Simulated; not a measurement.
# ZrAlN3: the cost of one run

Computed with an electronic-structure code (DFT PBE, scalar-relativistic, plane waves, PAW, unless a step's input says otherwise).

**1. The starting structure**

It takes space group Pm-3m (No. 221, cubic). The conventional cell has a = 3.716 Å, b = 3.716 Å, c = 3.716 Å, α = 90.00°, β = 90.00°, γ = 90.00°. Zr (site symmetry m-3m) is surrounded by 12 N at 2.63 Å. Al (site symmetry m-3m) has 6 N at 1.86 Å as nearest neighbours. N (site symmetry 4/mmm) has 2 Al at 1.86 Å and 4 Zr at 2.63 Å as nearest neighbours.

Structure file:

```
CELL_PARAMETERS angstrom
3.71600 0.00000 0.00000
0.00000 3.71600 0.00000
0.00000 0.00000 3.71600
ATOMIC_POSITIONS crystal
Zr 0.50000 0.50000 0.50000
Al 0.00000 0.00000 0.00000
N 0.50000 0.00000 0.00000
N 0.00000 0.50000 0.00000
N 0.00000 0.00000 0.50000
```

The cell is invented: species swapped into a database cell of SrCuO3 (Pm-3m, No. 221), with Zr on the Sr sites, Al on the Cu sites and N on the O sites. The dimensions are guesses.

**2. Probe: one point on a coarse mesh**

input.yaml reads:

```yaml
crystal:
  lattice:
    - [3.71600316, 0.0, 0.0]
    - [0.0, 3.71600316, 0.0]
    - [0.0, 0.0, 3.71600316]
  atoms:
    - { symbol: Zr, position: [0.5, 0.5, 0.5] }
    - { symbol: Al, position: [0.0, 0.0, 0.0] }
    - { symbol: "N", position: [0.5, 0.0, 0.0] }
    - { symbol: "N", position: [0.0, 0.5, 0.0] }
    - { symbol: "N", position: [0.0, 0.0, 0.5] }
basis:
  ecutwfc: 420
kpoints:
  mp_grid: { grid: [6, 6, 6] }
hamiltonian:
  xc: pbe
scf:
  occupations: { method: gaussian, width: 0.1 }
  lower_state_search: "off"
output:
  forces: true
  stress: true
  eigenvalues: true
```

Command:

```sh
dft run input.yaml --threads 1 --pin off --max-ram 2560MiB --backend cpu --events-out ev --progress --plain --runs-dir out
```

Q: Estimate wall time and peak memory on 1 thread of Intel Xeon at 2.70GHz, shared host.

About 1.3 s, with a peak of 0.34 GiB.
